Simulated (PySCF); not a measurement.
# Ne⁺, Ne²⁺: excitation energies in aug-cc-pVDZ-DK

Each state of neon is computed at each level; their differences give the excitation energy. How far do the methods differ?

Method: unrestricted determinants in a Gaussian basis, no spin-orbit coupling in the energies. Code: PySCF 2.14.0.

## Step 1: What is computed

- Element: neon (Z = 10)
- Basis: aug-cc-pVDZ-DK (4s3p2d, 23 functions)
- Hamiltonian: the spin-free X2C one-electron Hamiltonian (Gaussian nucleus)
- State 1: Ne⁺: [He] 2s1 2p5 3s1, high-spin 4P determinant (an excited configuration)
- State 2: Ne⁺: [He] 2s1 2p5 3d1, one real determinant (an excited configuration)
- State 3: Ne²⁺: [He] 2s1 2p5, high-spin 3P determinant (an excited configuration)
- State 4: Ne²⁺: [He] 2s1 2p5, 2s spin antiparallel (an excited configuration)
- State 5: Ne²⁺: [He] 2s2 2p3 3s1, high-spin 5S determinant (an excited configuration)
- Needed too, but not shown: Ne⁺ [He] 2s2 2p5 (2P), Ne²⁺ [He] 2s2 2p4 (3P)
- Methods: UHF, LDA, PBE, PBE0, r2SCAN, BLYP, M06-2X, PW91, CAM-B3LYP, MP2
- Core shells frozen in the correlated runs: valence: 1s2 (for Ne⁺)

Outer shells as boxes (Hund's rule):

Ne+ [He] 2s1 2p5 3s1
```
[He] core
2s [↑ ]
2p [↑↓][↑↓][↑ ]
3s [↑ ]
```

Ne+ [He] 2s1 2p5 3d1
```
[He] core
2s [↑ ]
2p [↑↓][↑↓][↑ ]
3d [↑ ][  ][  ][  ][  ]
```

Ne2+ [He] 2s1 2p5
```
[He] core
2s [↑ ]
2p [↑↓][↑↓][↑ ]
```

Ne2+ [He] 2s2 2p3 3s1
```
[He] core
2s [↑↓]
2p [↑ ][↑ ][↑ ]
3s [↑ ]
```

The runs were made by one driver on top of PySCF. The scripts below sum up each run's settings (the driver also hands on starting orbitals that pick excited configurations, and frozen orbitals as a list rather than a count), and the logs come from the driver's own runs. The driver starts from symmetry-adapted Hartree-Fock orbitals, holds the occupation by maximum overlap and uses a logarithmic radial grid for functionals, so a plain start would take other cycles.

The integrals over 23 functions and the set-up took 0.03 s of CPU time.

## Step 2: Ne⁺ [He] 2s1 2p5 3s1: the ladder of methods

UHF:

input.py

```python
from pyscf import gto, scf, dft, mp, cc
import basis_set_exchange as bse
mol = gto.M(atom="Ne 0 0 0", charge=1, spin=3, symmetry="D2h",
            basis=gto.basis.parse(bse.get_basis("aug-cc-pVDZ-DK", elements=["Ne"], fmt="nwchem")),
            nucmod="G")
mf = scf.UHF(mol).sfx2c1e()
mf.irrep_nelec = {'Ag': (3, 1), 'B1u': (1, 1), 'B2u': (1, 1), 'B3u': (1, 0)}
mf.kernel()
```

The program printed:

```text
damping factor = 0
level_shift factor = 0
DIIS = <class 'pyscf.scf.diis.CDIIS'>
diis_start_cycle = 1
diis_space = 10
diis_damp = 0
SCF conv_tol = 1e-09
SCF conv_tol_grad = None
number electrons alpha = 6  beta = 3
cycle= 1 E= -125.954536898568  delta_E= -0.00152  |g|= 0.0128  |ddm|= 0.0292
cycle= 2 E= -125.954567319679  delta_E= -3.04e-05  |g|= 0.00184  |ddm|= 0.00385
cycle= 3 E= -125.954568033425  delta_E= -7.14e-07  |g|= 5.44e-05  |ddm|= 0.000687
cycle= 4 E= -125.954568034721  delta_E= -1.3e-09  |g|= 1.36e-05  |ddm|= 7.49e-05
cycle= 5 E= -125.954568034816  delta_E= -9.45e-11  |g|= 2.3e-06  |ddm|= 2.87e-05
converged SCF energy = -125.954568034816  <S^2> = 3.7527364  2S+1 = 4.001368
```

It used 0.07 s of CPU time after the integrals (shared host).

Orbital energies by shell (radii are means over both spins):

| shell | electrons | mean orbital energy (eV) | spread (eV) | rms radius (bohr) |
| --- | --- | --- | --- | --- |
| 1s α | 1 | -934.63 | 0 | 0.183 |
| 1s β | 1 | -929.17 | 0 | 0.183 |
| 2s α | 1 | -89.262 | 0 | 0.895 |
| 2p α | 3 | -59.090 | 3.653 | 0.934 |
| 2p β | 2 | -49.304 | 0 | 0.934 |
| 3s α | 1 | -13.135 | 0 | 2.88 |

⟨S²⟩ = 3.753, ⟨L²⟩ = 2.00.

Spin-orbit constants on these orbitals (cm⁻¹; bare nucleus, screened nucleus, mean field): 2p 804.3, 643.4, 568.9. To first order in LS coupling the lowest level has J = 5/2 and lies 0.0353 eV below the centre of the term.

LDA:

input.py differs from the last one in:

```diff
@@ -5,3 +5,3 @@
             nucmod="G")
-mf = scf.UHF(mol).sfx2c1e()
+mf = dft.UKS(mol, xc="LDA,VWN").sfx2c1e()
 mf.irrep_nelec = {'Ag': (3, 1), 'B1u': (1, 1), 'B2u': (1, 1), 'B3u': (1, 0)}
```

The program printed:

```text
damping factor = 0
level_shift factor = 0
DIIS = <class 'pyscf.scf.diis.CDIIS'>
diis_start_cycle = 1
diis_space = 10
diis_damp = 0
SCF conv_tol = 1e-09
SCF conv_tol_grad = None
number electrons alpha = 6  beta = 3
XC functionals = LDA,VWN
    P. A. M. Dirac.,  Math. Proc. Cambridge Philos. Soc. 26, 376 (1930)
    F. Bloch.,  Z. Phys. 57, 545 (1929)
    S. H. Vosko, L. Wilk, and M. Nusair.,  Can. J. Phys. 58, 1200 (1980)
cycle= 1 E= -125.634725850399  delta_E= -0.00469  |g|= 0.0243  |ddm|= 0.245
cycle= 2 E= -125.634830667233  delta_E= -0.000105  |g|= 0.015  |ddm|= 0.0554
cycle= 3 E= -125.634892068236  delta_E= -6.14e-05  |g|= 0.000255  |ddm|= 0.022
cycle= 4 E= -125.634892097312  delta_E= -2.91e-08  |g|= 1.04e-05  |ddm|= 0.0005
cycle= 5 E= -125.634892097344  delta_E= -3.15e-11  |g|= 1.89e-08  |ddm|= 1.73e-05
converged SCF energy = -125.634892097344  <S^2> = 3.7507721  2S+1 = 4.0003861
```

It used 0.14 s of CPU time after the integrals (shared host).

PBE:

input.py differs from the last one in:

```diff
@@ -5,3 +5,3 @@
             nucmod="G")
-mf = dft.UKS(mol, xc="LDA,VWN").sfx2c1e()
+mf = dft.UKS(mol, xc="PBE").sfx2c1e()
 mf.irrep_nelec = {'Ag': (3, 1), 'B1u': (1, 1), 'B2u': (1, 1), 'B3u': (1, 0)}
```

The program printed:

```text
damping factor = 0
level_shift factor = 0
DIIS = <class 'pyscf.scf.diis.CDIIS'>
diis_start_cycle = 1
diis_space = 10
diis_damp = 0
SCF conv_tol = 1e-09
SCF conv_tol_grad = None
number electrons alpha = 6  beta = 3
XC functionals = PBE
    J. P. Perdew, K. Burke, and M. Ernzerhof.,  Phys. Rev. Lett. 77, 3865 (1996)
    J. P. Perdew, K. Burke, and M. Ernzerhof.,  Phys. Rev. Lett. 78, 1396 (1997)
    J. P. Perdew, K. Burke, and M. Ernzerhof.,  Phys. Rev. Lett. 77, 3865 (1996)
    J. P. Perdew, K. Burke, and M. Ernzerhof.,  Phys. Rev. Lett. 78, 1396 (1997)
cycle= 1 E= -126.29205141234  delta_E= -0.00355  |g|= 0.0101  |ddm|= 0.186
cycle= 2 E= -126.2920771648  delta_E= -2.58e-05  |g|= 0.00561  |ddm|= 0.023
cycle= 3 E= -126.292085685518  delta_E= -8.52e-06  |g|= 0.000381  |ddm|= 0.00865
cycle= 4 E= -126.292085737425  delta_E= -5.19e-08  |g|= 4.6e-06  |ddm|= 0.000645
cycle= 5 E= -126.292085737432  delta_E= -6.65e-12  |g|= 8.79e-08  |ddm|= 7.9e-06
converged SCF energy = -126.292085737432  <S^2> = 3.7506487  2S+1 = 4.0003244
```

CPU time 0.25 s on a shared host, the integrals not counted.

PBE0:

input.py differs from the last one in:

```diff
@@ -5,3 +5,3 @@
             nucmod="G")
-mf = dft.UKS(mol, xc="PBE").sfx2c1e()
+mf = dft.UKS(mol, xc="PBE0").sfx2c1e()
 mf.irrep_nelec = {'Ag': (3, 1), 'B1u': (1, 1), 'B2u': (1, 1), 'B3u': (1, 0)}
```

The program printed:

```text
damping factor = 0
level_shift factor = 0
DIIS = <class 'pyscf.scf.diis.CDIIS'>
diis_start_cycle = 1
diis_space = 10
diis_damp = 0
SCF conv_tol = 1e-09
SCF conv_tol_grad = None
number electrons alpha = 6  beta = 3
XC functionals = PBE0
    C. Adamo and V. Barone.,  J. Chem. Phys. 110, 6158 (1999)
    M. Ernzerhof and G. E. Scuseria.,  J. Chem. Phys. 110, 5029 (1999)
cycle= 1 E= -126.271983762316  delta_E= -0.00259  |g|= 0.008  |ddm|= 0.132
cycle= 2 E= -126.27200971092  delta_E= -2.59e-05  |g|= 0.00189  |ddm|= 0.0147
cycle= 3 E= -126.272010789818  delta_E= -1.08e-06  |g|= 0.000715  |ddm|= 0.00405
cycle= 4 E= -126.272010942242  delta_E= -1.52e-07  |g|= 2.35e-05  |ddm|= 0.00108
cycle= 5 E= -126.272010942463  delta_E= -2.21e-10  |g|= 4.8e-07  |ddm|= 4.79e-05
converged SCF energy = -126.272010942463  <S^2> = 3.7509835  2S+1 = 4.0004917
```

It used 0.26 s of CPU time after the integrals (shared host).

r2SCAN:

input.py differs from the last one in:

```diff
@@ -5,3 +5,3 @@
             nucmod="G")
-mf = dft.UKS(mol, xc="PBE0").sfx2c1e()
+mf = dft.UKS(mol, xc="R2SCAN").sfx2c1e()
 mf.irrep_nelec = {'Ag': (3, 1), 'B1u': (1, 1), 'B2u': (1, 1), 'B3u': (1, 0)}
```

The program printed:

```text
damping factor = 0
level_shift factor = 0
DIIS = <class 'pyscf.scf.diis.CDIIS'>
diis_start_cycle = 1
diis_space = 10
diis_damp = 0
SCF conv_tol = 1e-09
SCF conv_tol_grad = None
number electrons alpha = 6  beta = 3
XC functionals = R2SCAN
    J. W. Furness, A. D. Kaplan, J. Ning, J. P. Perdew, and J. Sun.,  J. Phys. Chem. Lett. 11, 8208-8215 (2020)
    J. W. Furness, A. D. Kaplan, J. Ning, J. P. Perdew, and J. Sun.,  J. Phys. Chem. Lett. 11, 9248-9248 (2020)
    J. W. Furness, A. D. Kaplan, J. Ning, J. P. Perdew, and J. Sun.,  J. Phys. Chem. Lett. 11, 8208-8215 (2020)
    J. W. Furness, A. D. Kaplan, J. Ning, J. P. Perdew, and J. Sun.,  J. Phys. Chem. Lett. 11, 9248-9248 (2020)
cycle= 1 E= -126.31566076859  delta_E= -0.00265  |g|= 0.00528  |ddm|= 0.106
cycle= 2 E= -126.31567442056  delta_E= -1.37e-05  |g|= 0.00105  |ddm|= 0.0107
cycle= 3 E= -126.315674933995  delta_E= -5.13e-07  |g|= 0.000203  |ddm|= 0.00253
cycle= 4 E= -126.315674945477  delta_E= -1.15e-08  |g|= 1.23e-05  |ddm|= 0.000311
cycle= 5 E= -126.315674945526  delta_E= -4.91e-11  |g|= 4.42e-07  |ddm|= 2.4e-05
converged SCF energy = -126.315674945526  <S^2> = 3.7511934  2S+1 = 4.0005967
```

It used 0.49 s of CPU time after the integrals (shared host).

BLYP:

input.py differs from the last one in:

```diff
@@ -5,3 +5,3 @@
             nucmod="G")
-mf = dft.UKS(mol, xc="R2SCAN").sfx2c1e()
+mf = dft.UKS(mol, xc="BLYP").sfx2c1e()
 mf.irrep_nelec = {'Ag': (3, 1), 'B1u': (1, 1), 'B2u': (1, 1), 'B3u': (1, 0)}
```

The program printed:

```text
damping factor = 0
level_shift factor = 0
DIIS = <class 'pyscf.scf.diis.CDIIS'>
diis_start_cycle = 1
diis_space = 10
diis_damp = 0
SCF conv_tol = 1e-09
SCF conv_tol_grad = None
number electrons alpha = 6  beta = 3
XC functionals = BLYP
    A. D. Becke.,  Phys. Rev. A 38, 3098 (1988)
    C. Lee, W. Yang, and R. G. Parr.,  Phys. Rev. B 37, 785 (1988)
    B. Miehlich, A. Savin, H. Stoll, and H. Preuss.,  Chem. Phys. Lett. 157, 200 (1989)
cycle= 1 E= -126.398116661126  delta_E= -0.0033  |g|= 0.00898  |ddm|= 0.193
cycle= 2 E= -126.398135313974  delta_E= -1.87e-05  |g|= 0.00524  |ddm|= 0.0205
cycle= 3 E= -126.398142730077  delta_E= -7.42e-06  |g|= 0.000277  |ddm|= 0.00789
cycle= 4 E= -126.398142757469  delta_E= -2.74e-08  |g|= 3.89e-06  |ddm|= 0.000466
cycle= 5 E= -126.398142757474  delta_E= -4.66e-12  |g|= 6.77e-08  |ddm|= 6.41e-06
converged SCF energy = -126.398142757474  <S^2> = 3.7509511  2S+1 = 4.0004755
```

CPU time 0.26 s on a shared host, the integrals not counted.

M06-2X:

input.py differs from the last one in:

```diff
@@ -5,3 +5,3 @@
             nucmod="G")
-mf = dft.UKS(mol, xc="BLYP").sfx2c1e()
+mf = dft.UKS(mol, xc="M062X").sfx2c1e()
 mf.irrep_nelec = {'Ag': (3, 1), 'B1u': (1, 1), 'B2u': (1, 1), 'B3u': (1, 0)}
```

The program printed:

```text
damping factor = 0
level_shift factor = 0
DIIS = <class 'pyscf.scf.diis.CDIIS'>
diis_start_cycle = 1
diis_space = 10
diis_damp = 0
SCF conv_tol = 1e-09
SCF conv_tol_grad = None
number electrons alpha = 6  beta = 3
XC functionals = M062X
    Y. Zhao and D. G. Truhlar.,  Theor. Chem. Acc. 120, 215 (2008)
    Y. Zhao and D. G. Truhlar.,  Theor. Chem. Acc. 120, 215 (2008)
cycle= 1 E= -126.33093580945  delta_E= -0.0018  |g|= 0.00867  |ddm|= 0.133
cycle= 2 E= -126.330954801408  delta_E= -1.9e-05  |g|= 0.00237  |ddm|= 0.0127
cycle= 3 E= -126.33095608438  delta_E= -1.28e-06  |g|= 0.000524  |ddm|= 0.00454
cycle= 4 E= -126.330956163989  delta_E= -7.96e-08  |g|= 2.64e-05  |ddm|= 0.000655
cycle= 5 E= -126.330956164306  delta_E= -3.17e-10  |g|= 9.31e-07  |ddm|= 6.59e-05
converged SCF energy = -126.330956164306  <S^2> = 3.7526494  2S+1 = 4.0013245
```

CPU time 0.49 s on a shared host, the integrals not counted.

PW91:

input.py differs from the last one in:

```diff
@@ -5,3 +5,3 @@
             nucmod="G")
-mf = dft.UKS(mol, xc="M062X").sfx2c1e()
+mf = dft.UKS(mol, xc="PW91,PW91").sfx2c1e()
 mf.irrep_nelec = {'Ag': (3, 1), 'B1u': (1, 1), 'B2u': (1, 1), 'B3u': (1, 0)}
```

The program printed:

```text
damping factor = 0
level_shift factor = 0
DIIS = <class 'pyscf.scf.diis.CDIIS'>
diis_start_cycle = 1
diis_space = 10
diis_damp = 0
SCF conv_tol = 1e-09
SCF conv_tol_grad = None
number electrons alpha = 6  beta = 3
XC functionals = PW91,PW91
    J. P. Perdew. In P. Ziesche and H. Eschrig, editors, Proceedings of the 75. WE-Heraeus-Seminar and 21st Annual International Symposium on Electronic Structure of Solids, 11. Berlin, 1991. Akademie Verlag.
    J. P. Perdew, J. A. Chevary, S. H. Vosko, K. A. Jackson, M. R. Pederson, D. J. Singh, and C. Fiolhais.,  Phys. Rev. B 46, 6671 (1992)
    J. P. Perdew, J. A. Chevary, S. H. Vosko, K. A. Jackson, M. R. Pederson, D. J. Singh, and C. Fiolhais.,  Phys. Rev. B 48, 4978 (1993)
    J. P. Perdew. In P. Ziesche and H. Eschrig, editors, Proceedings of the 75. WE-Heraeus-Seminar and 21st Annual International Symposium on Electronic Structure of Solids, 11. Berlin, 1991. Akademie Verlag.
    J. P. Perdew, J. A. Chevary, S. H. Vosko, K. A. Jackson, M. R. Pederson, D. J. Singh, and C. Fiolhais.,  Phys. Rev. B 46, 6671 (1992)
    J. P. Perdew, J. A. Chevary, S. H. Vosko, K. A. Jackson, M. R. Pederson, D. J. Singh, and C. Fiolhais.,  Phys. Rev. B 48, 4978 (1993)
cycle= 1 E= -126.365730034032  delta_E= -0.00364  |g|= 0.00678  |ddm|= 0.19
cycle= 2 E= -126.365746625213  delta_E= -1.66e-05  |g|= 0.00285  |ddm|= 0.0148
cycle= 3 E= -126.365748725901  delta_E= -2.1e-06  |g|= 0.000651  |ddm|= 0.0051
cycle= 4 E= -126.365748852687  delta_E= -1.27e-07  |g|= 5.14e-06  |ddm|= 0.000984
cycle= 5 E= -126.365748852695  delta_E= -8.33e-12  |g|= 1.06e-07  |ddm|= 8.7e-06
converged SCF energy = -126.365748852695  <S^2> = 3.7506071  2S+1 = 4.0003035
```

CPU time 0.28 s on a shared host, the integrals not counted.

CAM-B3LYP:

input.py differs from the last one in:

```diff
@@ -5,3 +5,3 @@
             nucmod="G")
-mf = dft.UKS(mol, xc="PW91,PW91").sfx2c1e()
+mf = dft.UKS(mol, xc="CAMB3LYP").sfx2c1e()
 mf.irrep_nelec = {'Ag': (3, 1), 'B1u': (1, 1), 'B2u': (1, 1), 'B3u': (1, 0)}
```

The program printed:

```text
damping factor = 0
level_shift factor = 0
DIIS = <class 'pyscf.scf.diis.CDIIS'>
diis_start_cycle = 1
diis_space = 10
diis_damp = 0
SCF conv_tol = 1e-09
SCF conv_tol_grad = None
number electrons alpha = 6  beta = 3
XC functionals = CAMB3LYP
    T. Yanai, D. P. Tew, and N. C. Handy.,  Chem. Phys. Lett. 393, 51 (2004)
cycle= 1 E= -126.349931672062  delta_E= -0.00275  |g|= 0.00986  |ddm|= 0.158
cycle= 2 E= -126.349967990446  delta_E= -3.63e-05  |g|= 0.00256  |ddm|= 0.0206
cycle= 3 E= -126.349969908614  delta_E= -1.92e-06  |g|= 0.00081  |ddm|= 0.00474
cycle= 4 E= -126.349970117543  delta_E= -2.09e-07  |g|= 4.11e-05  |ddm|= 0.00132
cycle= 5 E= -126.349970118353  delta_E= -8.1e-10  |g|= 1.22e-06  |ddm|= 8.81e-05
converged SCF energy = -126.349970118353  <S^2> = 3.7512086  2S+1 = 4.0006042
```

CPU time 0.36 s on a shared host, the integrals not counted.

## Step 3: Ne⁺ [He] 2s1 2p5 3s1, continued

MP2 (valence):

Edit input.py of step 2 so:

```diff
@@ -5,4 +5,5 @@
             nucmod="G")
-mf = dft.UKS(mol, xc="CAMB3LYP").sfx2c1e()
+mf = scf.UHF(mol).sfx2c1e()
 mf.irrep_nelec = {'Ag': (3, 1), 'B1u': (1, 1), 'B2u': (1, 1), 'B3u': (1, 0)}
 mf.kernel()
+mp.UMP2(mf, frozen=1).kernel()
```

The driver printed no log here.

With 7 electrons correlated, the MP2 correlation energy is -0.15868 hartree (-0.03154 same spin, -0.12714 opposite spin); the SCS form gives -0.16308. Largest pairs of shells: 2p-2p -0.1192, 2p-3s -0.0288, 2s-2p -0.0105, 2s-3s -0.0002, 3s-3s 0.0000.

Radial density 4πr²ρ of Ne⁺ at UHF:

| r (bohr) | density | spin density |
| --- | --- | --- |
| 0.00201 | 0.0317 | 0.001 |
| 0.00339 | 0.0876 | 0.003 |
| 0.00570 | 0.235 | 0.008 |
| 0.00958 | 0.600 | 0.019 |
| 0.0161 | 1.47 | 0.047 |
| 0.0271 | 3.31 | 0.106 |
| 0.0456 | 6.47 | 0.204 |
| 0.0767 | 9.91 | 0.297 |
| 0.129 | 10.3 | 0.287 |
| 0.217 | 6.74 | 0.384 |
| 0.365 | 5.42 | 1.446 |
| 0.614 | 6.98 | 2.625 |
| 1.03 | 4.02 | 1.364 |
| 1.74 | 0.842 | 0.375 |
| 2.92 | 0.457 | 0.439 |
| 4.91 | 0.0296 | 0.030 |

## Step 4: Ne⁺ [He] 2s1 2p5 3d1: UHF

UHF:

Edit input.py of step 3 so:

```diff
@@ -6,4 +6,3 @@
 mf = scf.UHF(mol).sfx2c1e()
-mf.irrep_nelec = {'Ag': (3, 1), 'B1u': (1, 1), 'B2u': (1, 1), 'B3u': (1, 0)}
+mf.irrep_nelec = {'Ag': (3, 1), 'B1u': (1, 0), 'B2u': (1, 1), 'B3u': (1, 1)}
 mf.kernel()
-mp.UMP2(mf, frozen=1).kernel()
```

The program printed:

```text
damping factor = 0
level_shift factor = 0
DIIS = <class 'pyscf.scf.diis.CDIIS'>
diis_start_cycle = 1
diis_space = 10
diis_damp = 0
SCF conv_tol = 1e-09
SCF conv_tol_grad = None
number electrons alpha = 6  beta = 3
cycle= 1 E= -124.912143291346  delta_E= -0.000926  |g|= 0.00955  |ddm|= 0.12
cycle= 2 E= -124.912181892236  delta_E= -3.86e-05  |g|= 0.00341  |ddm|= 0.0332
cycle= 3 E= -124.912185159079  delta_E= -3.27e-06  |g|= 0.00127  |ddm|= 0.017
cycle= 4 E= -124.912185255185  delta_E= -9.61e-08  |g|= 0.000405  |ddm|= 0.00563
cycle= 5 E= -124.912185300984  delta_E= -4.58e-08  |g|= 2.3e-05  |ddm|= 0.0026
cycle= 6 E= -124.912185301258  delta_E= -2.74e-10  |g|= 2.64e-06  |ddm|= 4.57e-05
converged SCF energy = -124.912185301258  <S^2> = 3.7523493  2S+1 = 4.0011745
```

CPU time 0.08 s on a shared host, the integrals not counted.

The occupied shells:

| shell | electrons | mean orbital energy (eV) | spread (eV) | rms radius (bohr) |
| --- | --- | --- | --- | --- |
| 1s α | 1 | -930.42 | 0 | 0.183 |
| 1s β | 1 | -925.39 | 0 | 0.183 |
| 2s α | 1 | -83.590 | 0 | 0.909 |
| 2p α | 3 | -54.056 | 3.596 | 0.951 |
| 2p β | 2 | -44.044 | 0 | 0.951 |
| 3d α | 1 | 14.993 | 0 | 1.65 |

⟨S²⟩ = 3.752, ⟨L²⟩ = 8.00.

Spin-orbit constants on these orbitals (cm⁻¹; bare nucleus, screened nucleus, mean field): 2p 771.1, 616.9, 545.1; 3d 27.58, 5.515, 4.405. To first order in LS coupling the lowest level has J = 9/2 and lies 0.0332 eV below the centre of the term.

⟨L²⟩ = 8.00 against 12 for a pure F term, so this real determinant mixes terms. At UHF the highest occupied level has a positive energy, a sign that the basis describes that shell poorly.

Radial density 4πr²ρ of Ne⁺ at UHF:

| r (bohr) | density | spin density |
| --- | --- | --- |
| 0.00201 | 0.0316 | 0.001 |
| 0.00339 | 0.0874 | 0.003 |
| 0.00570 | 0.234 | 0.007 |
| 0.00958 | 0.599 | 0.018 |
| 0.0161 | 1.47 | 0.043 |
| 0.0271 | 3.31 | 0.097 |
| 0.0456 | 6.46 | 0.186 |
| 0.0767 | 9.88 | 0.270 |
| 0.129 | 10.3 | 0.263 |
| 0.217 | 6.70 | 0.361 |
| 0.365 | 5.28 | 1.349 |
| 0.614 | 6.85 | 2.538 |
| 1.03 | 4.51 | 1.856 |
| 1.74 | 1.44 | 0.950 |
| 2.92 | 0.0389 | 0.017 |
| 4.91 | 0.000120 | 0.000 |

(Part 1 of 4 ends here.)
